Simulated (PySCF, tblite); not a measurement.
# C7H11BN2: geometry, infrared bands and NMR shifts

Wanted: the infrared bands and NMR shifts of C7H11BN2 (`CC#[N+][B@@H-](C)C/C=C\C#N`), by calculation.

Programs: tblite 0.8.0 and PySCF 2.14.0, with density-fitted response routines of our own. Each step states its level of theory. These are calculated values for one molecule in the gas phase, unless marked as measured. Atoms are numbered from 0 throughout.

### 1 The molecule as given

21 atoms, charge 0, multiplicity 1; geometry from: force field or distance geometry start.

Bonds of the start (Å): C0–C1 1.46, C1–N2 1.20, N2–B3 1.47, B3–C4 1.62, B3–C5 1.56, C5–C6 1.51, C6–C7 1.32, C7–C8 1.42, C8–N9 1.17, C0–H10 1.13, C0–H11 1.10, C0–H12 1.11, B3–H13 1.19, C4–H14 1.12, C4–H15 1.11, C4–H16 1.11, C5–H17 1.09, C5–H18 1.11, C6–H19 1.07, C7–H20 1.07.

### 2 Relaxing the molecule with GFN2-xTB

The job: settings as JSON, then the geometry in Å.

```
{"job": {"kind": "relax", "xc": "GFN2-xTB", "basis": "xTB"}, "charge": 0, "multiplicity": 1}
C     -3.761500     1.258300    -0.262100
C     -2.467300     0.646100     0.001100
N     -1.417500     0.126700     0.239900
B     -0.128100    -0.516900     0.535000
C     -0.214100    -2.108300     0.238600
C      0.966500     0.048800    -0.424600
C      2.289300    -0.410000     0.134500
C      3.237000     0.412200     0.529300
C      3.052300     1.818200     0.431700
N      2.875400     2.970600     0.349300
H     -4.561500     0.844000     0.411700
H     -4.064600     1.062900    -1.305700
H     -3.695500     2.345600    -0.036900
H      0.173200    -0.310200     1.669900
H      0.694200    -2.422400    -0.331800
H     -0.289500    -2.648400     1.203300
H     -1.115800    -2.261200    -0.391900
H      0.948300     1.129300    -0.583400
H      0.891100    -0.496800    -1.390800
H      2.434400    -1.465900     0.216400
H      4.144900    -0.005600     0.920600
```

On the command line:

```console
> OMP_NUM_THREADS=1 python probes_run.py task.json out
```

The driver reads the jobs from task.json and runs them one after another.

Output:

```text
step      E/eV     max force
  0    -749.75740    4.534
  1    -749.46056   13.260
  2    -750.08011    1.206
  3    -750.13137    0.993
  4    -750.18898    1.984
  5    -750.22392    2.252
  6    -750.26773    0.687
  7    -750.29769    0.458
  8    -750.31651    0.602
  9    -750.32937    0.409
 10    -750.33946    0.179
 11    -750.34752    0.301
 12    -750.35528    0.379
 13    -750.36361    0.284
 14    -750.37306    0.242
 15    -750.38216    0.248
 16    -750.38976    0.224
 17    -750.39596    0.197
 18    -750.40089    0.170
 19    -750.40479    0.158
 20    -750.40772    0.164
 21    -750.41004    0.128
 22    -750.41217    0.091
 23    -750.41400    0.100
 24    -750.41540    0.082
 25    -750.41653    0.067
 26    -750.41755    0.077
 27    -750.41850    0.072
 28    -750.41932    0.080
 29    -750.42006    0.070
 30    -750.42072    0.065
 31    -750.42130    0.071
 32    -750.42187    0.067
 33    -750.42257    0.089
 34    -750.42353    0.082
 35    -750.42480    0.087
 36    -750.42630    0.094
 37    -750.42799    0.097
 38    -750.42999    0.130
 39    -750.43242    0.130
 40    -750.43488    0.140
 41    -750.43678    0.100
 42    -750.43808    0.085
 43    -750.43913    0.089
 44    -750.44017    0.118
 45    -750.44132    0.103
 46    -750.44269    0.100
 47    -750.44459    0.100
 48    -750.44687    0.127
 49    -750.44952    0.144
 50    -750.45263    0.211
 51    -750.45441    0.133
 52    -750.45688    0.164
 53    -750.45901    0.110
 54    -750.46212    0.125
 55    -750.46423    0.147
 56    -750.46678    0.150
 57    -750.46866    0.109
 58    -750.47012    0.074
 59    -750.47119    0.097
 60    -750.47223    0.085
 61    -750.47309    0.074
 62    -750.47386    0.091
 63    -750.47474    0.154
 64    -750.47631    0.145
 65    -750.47773    0.147
 66    -750.47894    0.070
 67    -750.47960    0.071
 68    -750.48005    0.106
 69    -750.48054    0.116
 70    -750.48099    0.046
 71    -750.48132    0.035
 72    -750.48154    0.046
 73    -750.48181    0.060
 74    -750.48221    0.062
 75    -750.48264    0.052
 76    -750.48302    0.041
 77    -750.48337    0.041
 78    -750.48385    0.062
 79    -750.48460    0.067
 80    -750.48564    0.079
 81    -750.48670    0.073
 82    -750.48747    0.064
 83    -750.48802    0.060
 84    -750.48848    0.045
 85    -750.48898    0.046
 86    -750.48946    0.049
 87    -750.48982    0.048
 88    -750.49003    0.070
 89    -750.49034    0.043
 90    -750.49065    0.030
 91    -750.49092    0.030
 92    -750.49111    0.033
 93    -750.49122    0.023
 94    -750.49129    0.028
 95    -750.49137    0.029
 96    -750.49146    0.024
 97    -750.49155    0.022
 98    -750.49164    0.018
 99    -750.49171    0.015
100    -750.49176    0.017
101    -750.49182    0.021
102    -750.49188    0.020
103    -750.49192    0.023
104    -750.49194    0.018
105    -750.49195    0.022
106    -750.49198    0.011
107    -750.49201    0.025
108    -750.49203    0.013
109    -750.49205    0.018
110    -750.49206    0.016
111    -750.49209    0.023
112    -750.49211    0.017
113    -750.49213    0.009
```

Step by step: (not every step is listed) (the energy doesn't fall at every step)

```tsv
step	energy from step 0 (eV)	largest force (eV/Å)
0	0.0000	4.5338
1	0.2968	13.2598
2	-0.3227	1.2064
3	-0.3740	0.9932
4	-0.4316	1.9841
5	-0.4665	2.2520
6	-0.5103	0.6873
7	-0.5403	0.4576
8	-0.5591	0.6020
18	-0.6435	0.1697
28	-0.6619	0.0799
38	-0.6726	0.1301
48	-0.6895	0.1268
58	-0.7127	0.0745
68	-0.7227	0.1064
78	-0.7264	0.0624
88	-0.7326	0.0697
98	-0.7342	0.0181
108	-0.7346	0.0127
109	-0.7346	0.0176
110	-0.7347	0.0157
111	-0.7347	0.0234
112	-0.7347	0.0167
113	-0.7347	0.0095
```

Distances of close pairs at the start and the end, largest changes first:

```tsv
bond	before (Å)	after (Å)	change (Å)
B3–C5	1.562	1.672	+0.110
C1–N2	1.195	1.149	-0.046
C5–C6	1.508	1.470	-0.038
C0–H10	1.125	1.090	-0.035
C4–H14	1.118	1.086	-0.031
C0–C1	1.456	1.428	-0.027
C6–C7	1.315	1.340	+0.025
C4–H16	1.111	1.089	-0.022
```

The next job starts from the end point, and lists it.

### 3 Vibrational analysis with GFN2-xTB

The job: settings as JSON, then the geometry in Å.

```
{"job": {"kind": "ir", "xc": "GFN2-xTB", "basis": "xTB"}, "charge": 0, "multiplicity": 1}
C     -3.536364     1.319230    -0.238359
C     -2.335089     0.608746     0.064919
N     -1.367775     0.043066     0.320004
B     -0.099717    -0.655990     0.586930
C     -0.373306    -2.249571     0.372351
C      0.957762    -0.025620    -0.543872
C      2.342759    -0.315221    -0.145458
C      3.188006     0.576039     0.390705
C      2.848326     1.924283     0.575058
N      2.587479     3.034117     0.724021
H     -4.350137     0.955422     0.389277
H     -3.798738     1.173204    -1.286409
H     -3.388418     2.382995    -0.050786
H      0.201462    -0.363312     1.701553
H      0.529721    -2.818787     0.574738
H     -1.143835    -2.623026     1.044241
H     -0.685168    -2.481585    -0.644553
H      0.811858     1.053005    -0.621796
H      0.744362    -0.483262    -1.510570
H      2.671985    -1.340343    -0.256723
H      4.185909     0.303550     0.708962
```

Output:

```text
mode    cm-1     km/mol
  1     -24.6      0.06
  2      13.9      7.12
  3      38.2      3.98
  4      65.2      4.77
  5      91.1      2.45
  6     140.1      2.90
  7     149.6      2.85
  8     171.9      4.04
  9     253.1      2.53
 10     278.2      0.68
 11     308.4      1.42
 12     332.8      3.91
 13     361.8      1.17
 14     403.9      0.81
 15     416.8      2.53
 16     530.8      5.04
 17     631.1      8.51
 18     681.7     13.86
 19     731.3     17.13
 20     784.5     14.61
 21     808.7      0.18
 22     872.1      4.29
 23     915.3      3.53
 24     925.3     21.13
 25     969.5     22.39
 26     979.0     15.64
 27     995.1     11.26
 28     995.3     22.35
 29    1032.2     66.33
 30    1055.2     64.92
 31    1067.3    146.33
 32    1081.0     21.52
 33    1139.6     31.60
 34    1191.4     59.06
 35    1249.9      1.90
 36    1348.1     16.02
 37    1367.1     33.18
 38    1387.4      1.06
 39    1408.4     15.71
 40    1408.6     17.33
 41    1476.5      6.87
 42    1521.4      0.33
 43    1526.3      0.97
 44    1638.6    154.29
 45    2356.5    245.42
 46    2384.8     30.49
 47    2448.0    137.84
 48    2974.9     47.43
 49    2984.8     25.25
 50    3006.0      0.52
 51    3006.3      1.02
 52    3011.2     83.43
 53    3011.8      0.47
 54    3019.6     60.45
 55    3044.3     27.65
 56    3046.6     15.48
 57    3060.6     74.80
```

Which atoms move in the most intense modes:

```tsv
cm⁻¹	km/mol	atoms
1032	66.3	H13 62 %, B3 18 %
1055	64.9	H13 34 %, B3 14 %
1067	146.3	N2 17 %, C0 14 %, H20 11 %
1639	154.3	C6 50 %, C7 43 %
2356	245.4	C8 60 %, N9 38 %
2448	137.8	H13 91 %
3011	83.4	H16 73 %, H15 18 %
3061	74.8	H19 65 %, H20 25 %
```

### 4 Shielding tensors: PBE0/pcSseg-1

Same as in step 3 but for these lines:

```diff
@@ -1,2 +1,2 @@
-{"job": {"kind": "ir", "xc": "GFN2-xTB", "basis": "xTB"}, "charge": 0, "multiplicity": 1}
+{"job": {"kind": "nmr", "xc": "PBE0", "basis": "pcSseg-1"}, "charge": 0, "multiplicity": 1}
 C     -3.536364     1.319230    -0.238359
```

Method: GIAO PBE0/pcSseg-1 NMR shielding, non-relativistic, gas phase.

Output:

```text
coarse grid: 17632 points
cycle   1  E = -406.9449497121  dE =  1.384e+00  |g| = 6.835e-01  |ddm| = 4.145e+00
cycle   2  E = -406.6310502428  dE =  3.139e-01  |g| = 1.362e+00  |ddm| = 1.754e+00
cycle   3  E = -407.0685627536  dE = -4.375e-01  |g| = 1.916e-01  |ddm| = 1.117e+00
cycle   4  E = -407.0759229515  dE = -7.360e-03  |g| = 7.498e-02  |ddm| = 1.630e-01
cycle   5  E = -407.0769678961  dE = -1.045e-03  |g| = 2.577e-02  |ddm| = 5.459e-02
cycle   6  E = -407.0770929616  dE = -1.251e-04  |g| = 1.175e-02  |ddm| = 2.396e-02
cycle   7  E = -407.0771226406  dE = -2.968e-05  |g| = 2.008e-03  |ddm| = 9.064e-03
cycle   8  E = -407.0771234385  dE = -7.979e-07  |g| = 8.029e-04  |ddm| = 2.118e-03
final grid: 170744 points
cycle   9  E = -407.1330052413  dE = -5.536e-05  |g| = 8.584e-03  |ddm| = 3.827e-02
cycle  10  E = -407.1330017747  dE =  3.467e-06  |g| = 9.617e-03  |ddm| = 1.554e-02
cycle  11  E = -407.1330226572  dE = -2.088e-05  |g| = 2.752e-03  |ddm| = 8.311e-03
cycle  12  E = -407.1330243215  dE = -1.664e-06  |g| = 3.848e-04  |ddm| = 1.800e-03
cycle  13  E = -407.1330243508  dE = -2.927e-08  |g| = 1.275e-04  |ddm| = 3.581e-04
cycle  14  E = -407.1330243547  dE = -3.924e-09  |g| = 3.013e-05  |ddm| = 1.219e-04
cycle  15  E = -407.1330243549  dE = -1.684e-10  |g| = 1.358e-05  |ddm| = 3.302e-05
converged SCF energy = -407.1330243549

GIAO shielding tensors (ppm)
atom      isotropic    diamagn.    paramagn.     s11        s22        s33       span
  0 C      185.185     249.474     -64.289    177.277    177.367    200.911     23.634
  1 C       67.417     276.718    -209.302    -18.233    -17.154    237.637    255.870
  2 N       31.399     334.347    -302.947   -130.724   -115.898    340.820    471.544
  3 B      127.790     189.680     -61.890    118.998    127.608    136.763     17.765
  4 C      179.858     250.394     -70.536    172.461    178.425    188.687     16.226
  5 C      147.000     254.984    -107.984    119.024    157.356    164.619     45.596
  6 C       13.695     256.718    -243.024   -130.051      5.571    165.564    295.615
  7 C       90.535     254.620    -164.085     -3.395    120.485    154.514    157.909
  8 C       63.790     260.876    -197.086    -50.758    -48.987    291.115    341.873
  9 N      -50.759     342.625    -393.384   -207.535   -160.432    215.690    423.225
 10 H       29.274      25.630       3.644     24.235     26.998     36.588     12.353
 11 H       29.266      28.057       1.208     24.233     27.337     36.227     11.994
 12 H       29.148      28.309       0.839     23.994     27.277     36.173     12.179
 13 H       29.697      33.158      -3.462     27.893     29.802     31.395      3.502
 14 H       31.523      31.751      -0.228     26.925     29.703     37.940     11.015
 15 H       31.615      31.042       0.573     27.639     28.893     38.313     10.675
 16 H       32.076      32.705      -0.629     29.129     29.981     37.118      7.988
 17 H       29.305      38.348      -9.043     25.412     29.433     33.072      7.661
 18 H       30.220      35.050      -4.831     27.952     29.161     33.546      5.594
 19 H       24.600      31.610      -7.010     20.808     23.634     29.359      8.551
 20 H       26.729      26.352       0.378     23.153     26.888     30.147      6.994
```

Wall time 77 s (1 thread of Intel Xeon at 2.70GHz, shared host); peak memory 0.93 GiB.

Shifts follow as δ = σ(reference) − σ, with reference shieldings (ppm) from runs at the same level and on the same kind of geometry: ¹H TMS 31.72, ¹³C TMS 186.9, ¹⁵N NH3 267.7, ¹¹B BF3·OEt2 100.1. The references are single molecules in the gas phase, so shifts against H2O, NH3, PH3, H3PO4 or CFCl3 are not on the usual liquid scales and can be off by tens of ppm. Atoms listed in one row are averaged.

```tsv
atoms	environment	σ (ppm)	δ (ppm)	δ scaled to CDCl3
C6	alkene CH	13.7	173.2	167.2
C8	nitrile carbon	63.8	123.1	118.3
C1	nitrilium-type carbon	67.4	119.5	114.7
C7	alkene CH	90.5	96.4	92.2
C5	allylic sp3 CH2 bonded to B	147.0	39.9	37.1
C4	methyl carbon bonded to B	179.9	7.1	5.0
C0	methyl carbon α to a nitrile	185.2	1.7	-0.2
H19	hydrogen on an alkene CH	24.60	7.12	6.81
H20	hydrogen on an alkene CH	26.73	4.99	4.81
H10, H11, H12	hydrogen on a methyl carbon α to a nitrile	29.23	2.49	2.45
H17	hydrogen on an allylic sp3 CH2 bonded to B	29.31	2.41	2.38
H13	hydrogen on a boron bonded to 2 C, N	29.70	2.02	–
H18	hydrogen on an allylic sp3 CH2 bonded to B	30.22	1.50	1.52
H14, H15, H16	hydrogen on a methyl carbon bonded to B	31.74	-0.02	0.09
N9	nitrile nitrogen	-50.8	318.5	–
N2	donor nitrogen of a Lewis adduct	31.4	236.3	–
B3	boron bonded to 2 C, N, H	127.8	-27.7	–
```

The scaled column applies a straight-line fit of computed shieldings to shifts measured in CDCl3 (root-mean-square error 0.16 ppm for H, 1.9 ppm for C).

The run also stored atomic charges by several schemes (e):

```tsv
atoms	Mulliken	IAO	Hirshfeld	ESP fit
C0	-0.17	-0.46	-0.06	-0.60
C1	0.17	0.23	0.19	0.55
N2	-0.29	0.04	0.01	-0.43
B3	0.23	-0.06	0.02	0.63
C4	-0.47	-0.54	-0.20	-0.70
C5	-0.35	-0.38	-0.14	-0.40
C6	-0.12	-0.05	0.01	0.08
C7	-0.14	-0.25	-0.06	-0.61
C8	0.08	0.14	0.07	0.59
N9	-0.28	-0.28	-0.25	-0.56
```

Mayer bond orders: C0–C1 1.05, C1–N2 2.64, N2–B3 0.69, B3–C4 0.97, B3–C5 0.81, C5–C6 1.13, C6–C7 1.80, C7–C8 1.07, C8–N9 2.99.

### 5 What came out

| quantity | value |
| --- | --- |
| strongest single infrared mode (GFN2-xTB) | 2356 cm⁻¹, 245 km/mol |
| zero-point energy (GFN2-xTB) | 103.1 kcal/mol |
| ¹³C shifts against TMS (PBE0/pcSseg-1) | 173.2, 123.1, 119.5, 96.4, 39.9, 7.1, 1.7 ppm |
| ¹H shifts against TMS (PBE0/pcSseg-1, means over atoms taken as alike) | 7.12, 4.99, 2.49, 2.41, 2.02, 1.50, -0.02 ppm |
| ¹⁵N shifts against NH3 (PBE0/pcSseg-1) | 318.5, 236.3 ppm |
| ¹¹B shifts against BF3·OEt2 (PBE0/pcSseg-1) | -27.7 ppm |

In words: The optimisation took 113 steps and gained 0.735 eV; among the close pairs (by a distance rule), B3–C5 changed most, from 1.562 to 1.672 Å. The lowest mode is imaginary (25i cm⁻¹), so the xTB geometry is not a minimum. The strongest single mode, at 2356 cm⁻¹, moves mainly C8 and N9. GFN2-xTB is a fitted tight-binding method: band positions and strengths are rough. Its intensities can rank the bands wrongly. At PBE0/pcSseg-1: The largest span, 472 ppm, is at N2, where the paramagnetic term is -303 ppm.
